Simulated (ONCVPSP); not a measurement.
# An ONCV potential for phosphorus, from input to tests

Do these settings give a usable potential? It is generated, then checked for transferability, scattering, ghosts and hardness.

Method: ONCVPSP 4.0.1, PBE, scalar-relativistic.

## 1. Settings

The settings as typed:

| Property | Result |
| --- | --- |
| element | phosphorus (P, Z = 15) |
| type | optimised norm-conserving Vanderbilt (ONCV) |
| frozen core | [He] |
| valence charge | 13 |
| reference configuration | 2s2 2p6 3s2 3p3 |
| partial waves | 2s+3s: rc 0.75 bohr, ncon 4, nbas 9, qcut 19.8 1/bohr, 2 projectors; 2p+3p: rc 1.00 bohr, ncon 5, nbas 9, qcut 16.9 1/bohr, 2 projectors; d scattering state at 0.42 Ha: rc 0.90 bohr, ncon 4, nbas 8, qcut 11.4 1/bohr, 3 projectors, debl 3.7 Ha |
| local potential | polynomial inside 0.65 bohr (lpopt 1, dvloc0 1 Ha) |
| core correction | Teter function fitted to the true core (icmod 2), fcfact 0.7 |

The nodes and maxima of the atom's own shells, from an earlier all-electron run, set the scale for the radii.

All-electron outer shells of the reference configuration (PBE, scalar-relativistic, ld1.x):

```
shell  level (eV)  outermost node (bohr)  outermost maximum (bohr)
   1s    -2084.17                      –                      0.07
   2s     -173.99                   0.14                      0.42
   2p     -124.49                      –                      0.36
   3s      -13.97                   0.65                      1.58
   3p       -5.51                   0.64                      1.83
```

## 2. Generating the potential

P.dat

```
# ATOM AND REFERENCE CONFIGURATION
# atsym  z   nc   nv     iexc    psfile
  P 15.00    1    4        4      upf
#
#   n    l    f
    1    0    2.00
    2    0    2.00
    2    1    6.00
    3    0    2.00
    3    1    3.00
#
# PSEUDOPOTENTIAL AND OPTIMIZATION
# lmax
    2
#
#   l,   rc,      ep,       ncon, nbas, qcut
    0    0.75    0.00    4    9   19.80
    1    1.00    0.00    5    9   16.90
    2    0.90    0.42    4    8   11.40
#
# LOCAL POTENTIAL
# lloc, lpopt,  rc(5),   dvloc0
    4    1    0.65    1.00
#
# VANDERBILT-KLEINMAN-BYLANDER PROJECTORs
# l, nproj, debl
    0    2    1.90
    1    2    2.90
    2    3    3.70
#
# MODEL CORE CHARGE
# icmod, fcfact, rcfact
    2    0.70    0.75
#
# LOG DERIVATIVE ANALYSIS
# epsh1, epsh2, depsh
   -8.00    5.00    0.04
#
# OUTPUT GRID
# rlmax, drl
    6.00    0.01
#
# TEST CONFIGURATIONS
# ncnf
    4
# nvcnf
#   n    l    f
    4
    2    0    2.00
    2    1    6.00
    3    0    2.00
    3    1    2.00
#
    4
    2    0    2.00
    2    1    6.00
    3    0    2.00
    3    1    1.00
#
    4
    2    0    2.00
    2    1    6.00
    3    0    2.00
    3    1    0.00
#
    4
    2    0    2.00
    2    1    6.00
    3    0    0.00
    3    1    5.00
#
```

Run with:

```sh
$ oncvpsp.x < P.dat > P.out
```

The output, P.out (without the consistency checks and plot data):

```text
ONCVPSP  (Optimized Norm-Conservinng Vanderbilt PSeudopotential)
scalar-relativistic version 4.0.1

#   n    l    f        energy (Ha)
    1    0    2.00    -7.6591891E+01
    2    0    2.00    -6.3940627E+00
    2    1    6.00    -4.5750485E+00
    3    0    2.00    -5.1336413E-01
    3    1    3.00    -2.0237180E-01

Reference configufation results
  iterations    26
  all-electron total energy (Ha)   -3.41902143D+02

Begin loop to  construct optimized pseudo wave functions
and semi-local pseudopoentials for all angular momenta

Calculating optimized projector #   1

 for l=   0

    Fraction of norm inside rc  0.858575
    Optimizing pswf for qcut=  19.79 a_B^-1,  ecut= 195.82 Ha
    Residual kinetic energy error=  1.38D-08 Ha

    Energy error per electron        Cutoff
         Ha          eV             Ha
         0.01000     0.27211       78.92
         0.00100     0.02721      108.62
         0.00010     0.00272      132.13
         0.00001     0.00027      151.56

Calculating optimized projector #   2

 for l=   0

    Fraction of norm inside rc  0.039898
    Optimizing pswf for qcut=  19.79 a_B^-1,  ecut= 195.82 Ha
    Residual kinetic energy error=  4.04D-09 Ha

    Energy error per electron        Cutoff
         Ha          eV             Ha
         0.01000     0.27211       38.35
         0.00100     0.02721       90.13
         0.00010     0.00272      121.13
         0.00001     0.00027      144.30

Calculating optimized projector #   1

 for l=   1

    Fraction of norm inside rc  0.962405
    Optimizing pswf for qcut=  16.89 a_B^-1,  ecut= 142.71 Ha
    Residual kinetic energy error=  3.65D-07 Ha

    Energy error per electron        Cutoff
         Ha          eV             Ha
         0.01000     0.27211       88.05
         0.00100     0.02721      105.10
         0.00010     0.00272      118.67
         0.00001     0.00027      129.40

Calculating optimized projector #   2

 for l=   1

    Fraction of norm inside rc  0.045546
    Optimizing pswf for qcut=  16.89 a_B^-1,  ecut= 142.71 Ha
    Residual kinetic energy error=  5.38D-07 Ha

    Energy error per electron        Cutoff
         Ha          eV             Ha
         0.01000     0.27211       71.27
         0.00100     0.02721       94.83
         0.00010     0.00272      113.50
         0.00001     0.00027      127.76

   Wellstate for l =  2  n =  3
     eigenvalue =   0.4200
     asymptotic potential =   0.9200
     half-point radius =  3.3531

   Wellstate for l =  2  n =  5
     eigenvalue =   4.1200
     asymptotic potential =   4.6200
     half-point radius =  2.7538

   Wellstate for l =  2  n =  6
     eigenvalue =   7.8200
     asymptotic potential =   8.3200
     half-point radius =  2.5270

Calculating optimized projector #   1

 for l=   2

    Fraction of norm inside rc  0.034470
    Optimizing pswf for qcut=  11.38 a_B^-1,  ecut=  64.78 Ha
    Residual kinetic energy error=  3.65D-05 Ha

    Energy error per electron        Cutoff
         Ha          eV             Ha
         0.01000     0.27211       22.16
         0.00100     0.02721       40.53
         0.00010     0.00272       57.10
         0.00001     0.00027      154.59

Calculating optimized projector #   2

 for l=   2

    Fraction of norm inside rc  0.080454
    Optimizing pswf for qcut=  11.38 a_B^-1,  ecut=  64.78 Ha
    Residual kinetic energy error=  3.35D-04 Ha

    Energy error per electron        Cutoff
         Ha          eV             Ha
         0.01000     0.27211       39.53
         0.00100     0.02721       57.43
         0.00010     0.00272       74.46
         0.00001     0.00027      174.54

Calculating optimized projector #   3

 for l=   2

    Fraction of norm inside rc  0.059999
    Optimizing pswf for qcut=  11.38 a_B^-1,  ecut=  64.78 Ha
    Residual kinetic energy error=  1.17D-03 Ha

    Energy error per electron        Cutoff
         Ha          eV             Ha
         0.01000     0.27211       48.03
         0.00100     0.02721       65.88
         0.00010     0.00272       84.09
         0.00001     0.00027      200.02

Construct Vanderbilt / Kleinmman-Bylander projectors

B matrix Hermiticity error, ll=   0
   1   2    8.3177E-04

  Orthonormal projector coefficients  1.4989E+01 -5.6836E-01

B matrix Hermiticity error, ll=   1
   1   2    4.0765E-04

  Orthonormal projector coefficients -1.7940E+01 -5.0503E+00

B matrix Hermiticity error, ll=   2
   1   2   -7.2850E-05
   1   3    1.5424E-04
   2   3    1.5696E-04

  Orthonormal projector coefficients -1.6240E+02 -6.1756E+00 -1.7300E+00

Model core correction analysis
  based on d2Exc/dn_idn_j

d2excae - all-electron derivatives

   -9.146058D-02   -8.205153D-02   -5.425251D-03   -2.809983D-03
   -8.205301D-02   -8.999544D-02   -5.666356D-03   -3.845513D-03
   -5.424995D-03   -5.666224D-03   -3.600912D-02   -2.855045D-02
   -2.810026D-03   -3.845631D-03   -2.855124D-02   -2.687748D-02

d2excps - pseudofunction derivatives with no core correction

   -8.928670D-02   -8.577686D-02   -5.684013D-03   -3.368624D-03
   -8.577808D-02   -8.873798D-02   -5.733607D-03   -3.731375D-03
   -5.683644D-03   -5.733472D-03   -3.603647D-02   -2.857942D-02
   -3.368771D-03   -3.731525D-03   -2.858020D-02   -2.687275D-02

rms 2nd derivative error    1.475993E-03

amplitude prefactor, scale prefactor
    8.8821    1.2450

d2excps - pseudofunction derivatives with core correction

   -8.364656D-02   -8.545628D-02   -5.123469D-03   -3.320130D-03
   -8.545587D-02   -8.945767D-02   -5.682977D-03   -3.755604D-03
   -5.123121D-03   -5.682846D-03   -3.598121D-02   -2.857383D-02
   -3.320163D-03   -3.755751D-03   -2.857462D-02   -2.687316D-02

rms 2nd derivative error    2.308154E-03

Pseudoatom total energy -123.026295

Diagnostic tests using Vanderbilt-Kleinman-Bylander pseudopotentials
  1 or more projectors used as specified by nproj input data

   l    rcore       rmatch      e in        delta e   norm test  slope test

   0   0.7535194   0.7763979  -6.3940627  -0.0000375   1.0002437   1.0002590
   0   0.7535194   0.7763979  -0.5133641   0.0000290   1.0001052   1.0001055

   1   1.0041475   1.0346356  -4.5750485  -0.0000056   1.0002073   1.0002047
   1   1.0041475   1.0346356  -0.2023718   0.0000156   1.0000676   1.0000585

   2   0.9016414   0.9290172   0.4200000  -0.0002573   1.0001503   1.0001503
   2   0.9016414   0.9290172   4.1200000  -0.0003462   1.0002692   1.0002692
   2   0.9016414   0.9290172   7.8200000  -0.0004894   1.0003882   1.0003882

 Testing for bound ghosts
   n   l    E NL Schr. Eq   E Basis Diag.   E Cutoff

   1   0       -6.394100       -6.393891    615.01
   2   0       -0.513335        0.135018    615.01

   2   1       -4.575054       -4.575037    393.39
   3   1       -0.202356        0.056514    393.39

 Testing for highly-localized positive-energy ghosts
       l    <radius>/rc     E Basis Diag.   E Cutoff

       2        0.506322       23.269706    541.67  WARNING - GHOST(+)

       2        0.278844      159.603446    541.67  WARNING - GHOST(+)

Test configuration 0

   n   l     f        eae           eps        diff
   1   0  2.0000  -76.59189075
   2   0  2.0000   -6.39406272   -6.39410020   -3.75D-05
   2   1  6.0000   -4.57504848   -4.57505405   -5.57D-06
   3   0  2.0000   -0.51336413   -0.51333511    2.90D-05
   3   1  3.0000   -0.20237180   -0.20235624    1.56D-05

    Total energies and differences
      AE_ref= -3.41902143D+02  AE_tst= -3.41902143D+02  dif=  0.00D+00
      PS_ref= -1.23026295D+02  PS_tst= -1.23026295D+02  dif= -1.19D-12
      PSP excitation error=  1.19D-12

Test configuration 1

   n   l     f        eae           eps        diff
   1   0  2.0000  -76.99054902
   2   0  2.0000   -6.78485345   -6.78470018    1.53D-04
   2   1  6.0000   -4.96658816   -4.96568529    9.03D-04
   3   0  2.0000   -0.85579034   -0.85575659    3.38D-05
   3   1  2.0000   -0.52239719   -0.52234215    5.50D-05

    Total energies and differences
      AE_ref= -3.41902143D+02  AE_tst= -3.41544589D+02  dif=  3.58D-01
      PS_ref= -1.23026295D+02  PS_tst= -1.22668752D+02  dif=  3.58D-01
      PSP excitation error=  1.02D-05

Test configuration 2

   n   l     f        eae           eps        diff
   1   0  2.0000  -77.48150135
   2   0  2.0000   -7.25895834   -7.25854999    4.08D-04
   2   1  6.0000   -5.44219278   -5.43958877    2.60D-03
   3   0  2.0000   -1.24787342   -1.24781173    6.17D-05
   3   1  1.0000   -0.89209700   -0.89192367    1.73D-04

    Total energies and differences
      AE_ref= -3.41902143D+02  AE_tst= -3.40840950D+02  dif=  1.06D+00
      PS_ref= -1.23026295D+02  PS_tst= -1.21965179D+02  dif=  1.06D+00
      PSP excitation error=  7.70D-05

Test configuration 3

   n   l     f        eae           eps        diff
   1   0  2.0000  -78.05541584
   2   0  2.0000   -7.80532563   -7.80456259    7.63D-04
   2   1  6.0000   -5.99094681   -5.98569361    5.25D-03
   3   0  2.0000   -1.67625132   -1.67610764    1.44D-04

    Total energies and differences
      AE_ref= -3.41902143D+02  AE_tst= -3.39748055D+02  dif=  2.15D+00
      PS_ref= -1.23026295D+02  PS_tst= -1.20872518D+02  dif=  2.15D+00
      PSP excitation error=  3.10D-04

Test configuration 4

   n   l     f        eae           eps        diff
   1   0  2.0000  -76.70440325
   2   0  2.0000   -6.50373138   -6.50628713   -2.56D-03
   2   1  6.0000   -4.68380435   -4.68704249   -3.24D-03
   3   1  5.0000   -0.24225487   -0.24226828   -1.34D-05

    Total energies and differences
      AE_ref= -3.41902143D+02  AE_tst= -3.41270039D+02  dif=  6.32D-01
      PS_ref= -1.23026295D+02  PS_tst= -1.22394198D+02  dif=  6.32D-01
      PSP excitation error=  7.43D-06
```

Wall time 4.2 s (1 thread, shared host).

Partial waves on a coarse radial grid (AE all-electron, PS pseudo):

| r (bohr) | 2s AE | 2s PS |
| --- | --- | --- |
| 0.050 | -0.6702 | 0.2145 |
| 0.100 | -0.4164 | 0.4312 |
| 0.150 | 0.0902 | 0.6484 |
| 0.200 | 0.5830 | 0.8591 |
| 0.250 | 0.9695 | 1.0512 |
| 0.300 | 1.2304 | 1.2101 |
| 0.350 | 1.3803 | 1.3243 |
| 0.400 | 1.4399 | 1.3860 |
| 0.450 | 1.4342 | 1.3965 |
| 0.500 | 1.3822 | 1.3611 |
| 0.550 | 1.3007 | 1.2913 |
| 0.600 | 1.2021 | 1.1988 |
| 0.650 | 1.0953 | 1.0944 |
| 0.700 | 0.9867 | 0.9864 |
| 0.750 | 0.8807 | 0.8805 |
| 0.800 | 0.7801 | 0.7799 |
| 0.850 | 0.6867 | 0.6865 |
| 0.900 | 0.6011 | 0.6010 |
| 0.950 | 0.5238 | 0.5237 |
| 1.000 | 0.4546 | 0.4545 |
| 1.050 | 0.3933 | 0.3932 |
| 1.100 | 0.3393 | 0.3392 |
| 1.150 | 0.2921 | 0.2920 |
| 1.200 | 0.2509 | 0.2508 |
| 1.250 | 0.2151 | 0.2150 |
| 1.300 | 0.1841 | 0.1840 |

Densities times 4π (e/bohr³); a dash where the program caps the true core:

```
r (bohr)  pseudo valence  true core  model core
   0.050           50.59          –       983.7
   0.150             111      313.7       263.1
   0.250             153      18.07       11.25
   0.350           134.2       1.11     0.01007
   0.450           84.76    0.07102   1.821e-05
   0.550           43.53   0.004743   4.986e-05
   0.650           20.57  0.0003204   2.435e-05
   0.750           9.955  2.223e-05           0
   0.850           5.253  1.572e-06           0
   0.950           3.141      1e-07           0
   1.050           2.182          0           0
   1.150           1.733          0           0
   1.250           1.498          0           0
```

## 3. The configuration tests of the same run

The tests as a table, with energies relative to 2s2 2p6 3s2 3p3.

```csv
valence configuration,charge,ΔE all-electron (eV),error AE − PS (meV)
2s2 2p6 3s2 3p2,+1,9.730,+0.3
2s2 2p6 3s2 3p1,+2,28.877,+2.1
2s2 2p6 3s2 3p0,+3,58.616,+8.4
2s2 2p6 3s0 3p5,0,17.200,+0.2
```

## 4. Scattering by logarithmic derivatives

Taken from the files of the generation run. The phase is arctan(r·R′/R) of the radial function R, unwrapped, with energies in Ha. A pole is an energy at which the radial function vanishes at the test radius. The pseudo phase is shifted by a multiple of π to meet the all-electron one at the reference energy. Levels narrower than the energy grid can be missing from the poles. The last column is the largest difference on the grid between −0.5 and +0.5 Ha.

| channel | radius (bohr) | reference (Ha) | poles AE | poles PS | window around the reference with phases within 0.05 rad (Ha) | largest difference near zero (rad) |
| --- | --- | --- | --- | --- | --- | --- |
| s | 0.76 | -0.51 | -3.48 | -3.48 | the whole range | 0.000 |
| p | 1.02 | -0.20 | -4.04 | -4.04 | the whole range | 0.000 |
| d | 0.91 | 0.42 | none | none | the whole range | 0.000 |

Phases (rad) along the scan:

| E (Ha) | s AE | s PS | d AE | d PS |
| --- | --- | --- | --- | --- |
| -7.96 | -0.735 | -0.735 | 1.217 | 1.217 |
| -7.24 | -1.015 | -1.015 | 1.197 | 1.197 |
| -6.52 | -1.204 | -1.204 | 1.173 | 1.173 |
| -5.80 | -1.334 | -1.334 | 1.146 | 1.146 |
| -5.08 | -1.429 | -1.429 | 1.113 | 1.113 |
| -4.36 | -1.501 | -1.501 | 1.073 | 1.073 |
| -3.64 | -1.559 | -1.559 | 1.023 | 1.023 |
| -2.92 | -1.608 | -1.608 | 0.959 | 0.959 |
| -2.20 | -1.651 | -1.651 | 0.877 | 0.877 |
| -1.48 | -1.691 | -1.691 | 0.765 | 0.765 |
| -0.76 | -1.729 | -1.729 | 0.611 | 0.611 |
| -0.04 | -1.767 | -1.767 | 0.397 | 0.397 |
| 0.68 | -1.806 | -1.806 | 0.111 | 0.111 |
| 1.40 | -1.846 | -1.846 | -0.227 | -0.227 |
| 2.12 | -1.891 | -1.891 | -0.550 | -0.550 |
| 2.84 | -1.940 | -1.940 | -0.810 | -0.810 |
| 3.56 | -1.998 | -1.998 | -1.000 | -1.000 |
| 4.28 | -2.067 | -2.067 | -1.137 | -1.137 |
| 5.00 | -2.151 | -2.151 | -1.239 | -1.239 |

## 5. Convergence and ghost test

From the same output: the cutoffs (Ha) at which the residual kinetic energy of the hardest occupied pseudo-wave falls to 1 and 0.1 mHa per electron are 109 Ha and 132 Ha.

The program's own ghost test: no bound ghost flagged; GHOST(+) flagged for d at 633.2 eV, d at 4343.0 eV.

Cutoff (Ha) at which the first wave of each channel reaches a given error (Ha per electron):

```
  error      s      p      d
1.0e-02   78.9   88.0   22.2
3.2e-03   94.8   97.0   31.5
1.0e-03  108.6  105.1   40.5
3.2e-04  121.0  112.3   49.0
1.0e-04  132.1  118.7   57.1
3.2e-05  142.3  124.3   66.3
1.0e-05  151.6  129.4  154.6
```

## 6. Summary of results

| quantity | value |
| --- | --- |
| cutoffs for 1 and 0.1 mHa per electron, occupied waves | 109 Ha and 132 Ha |
| bound ghosts | none found |
| GHOST(+) flags | d at 633 eV, d at 4343 eV |
| largest test error (AE − PS) | +8.4 meV, for 2s2 2p6 3s2 3p0 |
| largest phase difference near zero energy, channels read | 0.000 rad |
| rms error of d²Exc/dn², without and with the model core | 1.48 and 2.31 mHa |

The worst unpolarised test, 2s2 2p6 3s2 3p0, is off by 8.4 meV on 58.6 eV; by total energies transferability rates as good. The potential is very hard: the looser tolerance needs 109 Ha. It is free of bound ghosts as far as tested. Near zero energy the phases of the channels with partial waves agree within 0.001 rad. The program also flags highly localised states, GHOST(+) (d). All of this concerns the isolated atom, not yet a solid.
